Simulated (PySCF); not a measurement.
**GaBr (SMILES [Ga][Br]) at 6 levels**

Wanted: a comparison of 6 runs (B3LYP/aug-cc-pVTZ, BLYP/aug-cc-pVTZ, M06-L/aug-cc-pVTZ, PBE0/aug-cc-pVTZ, wB97M-V/aug-cc-pVTZ, SCS-MP2/aug-cc-pVTZ) of GaBr. Input form: a Python script.

The calculation is run with PySCF 2.14.0.

2 further runs of the same task are left out: 2 set aside as unsound or not needed.

## (1) The system as given

GaBr: 2 atoms, total charge 0, spin state singlet. As SMILES, `[Ga][Br]`. Geometry: relaxed at PBE0-D4/def2-TZVP.

Bond lengths: Ga1–Br2 2.374 Å.

## (2) The energy at B3LYP/aug-cc-pVTZ (run 1)

job.py reads:

```python
# GaBr
from pyscf import gto, dft

mol = gto.Mole()
mol.atom = '''
Ga       0.000000       0.000000       0.013830
Br       0.000000       0.000000       2.388120
'''
mol.verbose = 3
mol.max_memory = 1860
mol.charge = 0
mol.basis = 'aug-cc-pvtz'
mol.build()

myscf = dft.RKS(mol)
myscf.xc = 'b3lyp'
myscf.conv_tol = 1e-10
myscf.grids.level = 5
myscf.kernel()
if not myscf.converged:
    myscf = myscf.newton().run(myscf.mo_coeff, myscf.mo_occ)

etot = myscf.e_tot
print('E(%s) = %.9f' % ('B3LYP', etot))
```

On the command line:

```sh
$ OMP_NUM_THREADS=1 python job.py
```

The log of the run:

```text
converged SCF energy = -4499.24233317121
E(B3LYP) = -4499.242333171
```

Run time: 15 s. Hardware: 1 thread of Arm Neoverse V2, shared host; peak memory 0.61 GiB.

## (3) The energy at BLYP/aug-cc-pVTZ (run 2)

input.xyz reads:

```xyz
2

Ga     0.000000     0.000000     0.013830
Br     0.000000     0.000000     2.388120
```

input.py reads:

```python
from pyscf import gto, dft

mol = gto.Mole()
mol.atom = 'input.xyz'
mol.max_memory = 1860
mol.basis = 'aug-cc-pvtz'
mol.verbose = 3
mol.build()

calc0 = dft.RKS(mol, xc='blyp')
calc0.grids.level = 5
calc0.conv_tol = 1e-10
calc0.kernel()
if not calc0.converged:
    calc0 = calc0.newton().run(calc0.mo_coeff, calc0.mo_occ)

e_final = calc0.e_tot
print(f'total energy: {e_final:.8f} hartree')
```

On the command line:

```sh
$ OMP_NUM_THREADS=1 python input.py
```

The log of the run:

```text
converged SCF energy = -4499.26510710101
total energy: -4499.26510710 hartree
```

Wall time 14 s (1 thread of Arm Neoverse V2, shared host); peak memory 0.61 GiB.

Runs 3 to 4 aren't shown in full; the table further down has their settings and results.

## (4) A single-point energy at wB97M-V/aug-cc-pVTZ (run 5)

job.py reads:

```python
# GaBr
from pyscf import gto, dft

molecule = gto.M(
    atom=[
    ('Ga', (-0.000000, -0.000000, 0.013830)),
    ('Br', (0.000000, 0.000000, 2.388120)),
],
    verbose=4,
    max_memory=1860,
    basis='aug-cc-pvtz',
    spin=0,
)

mf = dft.RKS(molecule)
mf.xc = 'wb97m-v'
mf.grids.level = 5
mf.nlcgrids.level = 1
mf.conv_tol = 1e-10
mf.kernel()
if not mf.converged:
    mf = mf.newton().run(mf.mo_coeff, mf.mo_occ)

e_tot = mf.e_tot
print('Final energy', e_tot)
```

On the command line:

```sh
$ OMP_NUM_THREADS=1 python job.py
```

The log of the run:

```text
PySCF version 2.14.0

[... 82 lines left out ...]
converged SCF energy = -4498.91593422986
Final energy -4498.91593422986
```

Wall time 77 s (1 thread of Arm Neoverse V2, shared host); peak memory 0.66 GiB.

## (5) The energy at SCS-MP2/aug-cc-pVTZ (run 6)

run.py reads:

```python
# GaBr
from pyscf import gto, scf, mp

system = gto.M(
    atom='''
Ga     0.000000     0.000000     0.026135
Br     0.000000     0.000000     4.512893
''',
    spin=0,
    max_memory=1860,
    unit='bohr',
    verbose=3,
    charge=0,
    basis='aug-cc-pvtz',
)

myscf = scf.RHF(system)
myscf.conv_tol = 1e-10
myscf.kernel()
if not myscf.converged:
    myscf = myscf.newton().run(myscf.mo_coeff, myscf.mo_occ)

pt = mp.MP2(myscf, frozen=18).run()
energy = myscf.e_tot + 1.2 * pt.e_corr_os + pt.e_corr_ss / 3
print('Final energy', energy)
```

On the command line:

```sh
$ OMP_NUM_THREADS=1 python run.py
```

The log of the run:

```text
converged SCF energy = -4495.82580483443
E(RMP2) = -4496.1826517103  E_corr = -0.356846875870822
E(SCS-RMP2) = -4496.16339078055  E_corr = -0.33758594612166
Final energy -4496.163390780548
```

Wall time 6.3 s (1 thread of Arm Neoverse V2, shared host); peak memory 0.38 GiB.

## (6) All runs side by side

```csv
run,level,nlc grid,integration grid,energy (Eh),dipole moment (D) of the reference,HOMO energy (eV),LUMO energy (eV),wall time
1,B3LYP/aug-cc-pVTZ,–,5,-4499.242333,2.55,-7.20,-2.07,15 s
2,BLYP/aug-cc-pVTZ,–,5,-4499.265107,2.41,-6.28,-2.47,14 s
3,M06-L/aug-cc-pVTZ,–,5,-4499.007908,2.39,-6.36,-2.17,25 s
4,PBE0/aug-cc-pVTZ,–,5,-4498.608136,2.49,-7.34,-1.84,15 s
5,wB97M-V/aug-cc-pVTZ,1,5,-4498.915934,2.64,-9.37,-0.29,77 s
6,SCS-MP2/aug-cc-pVTZ,–,–,-4496.163391,2.58,-9.34,0.42,6.3 s
```

## (7) What came out

| quantity | value |
| --- | --- |
| run 6: total energy | -4496.16339 Eh |
| run 6: dipole moment (Hartree–Fock density) | 2.58 D |
| run 6: HOMO energy (Hartree–Fock orbitals) | -9.34 eV |
| run 6: LUMO energy (Hartree–Fock orbitals) | 0.42 eV |
| run 6: HOMO–LUMO gap (Hartree–Fock orbitals) | 9.77 eV |
| run 6: correlation energy (18 core orbitals frozen) | -337.6 mEh |

Over runs 1, 2, 3, 4, 5 the dipole moment (its size) runs from 2.39 D (M06-L/aug-cc-pVTZ) to 2.64 D (wB97M-V/aug-cc-pVTZ). Over runs 1, 2, 3, 4, 5 the HOMO–LUMO gap runs from 3.81 eV (BLYP/aug-cc-pVTZ) to 9.07 eV (wB97M-V/aug-cc-pVTZ). Totals of different functionals can't be ranked against each other. All runs together took 2.5 min, the longest 77 s.
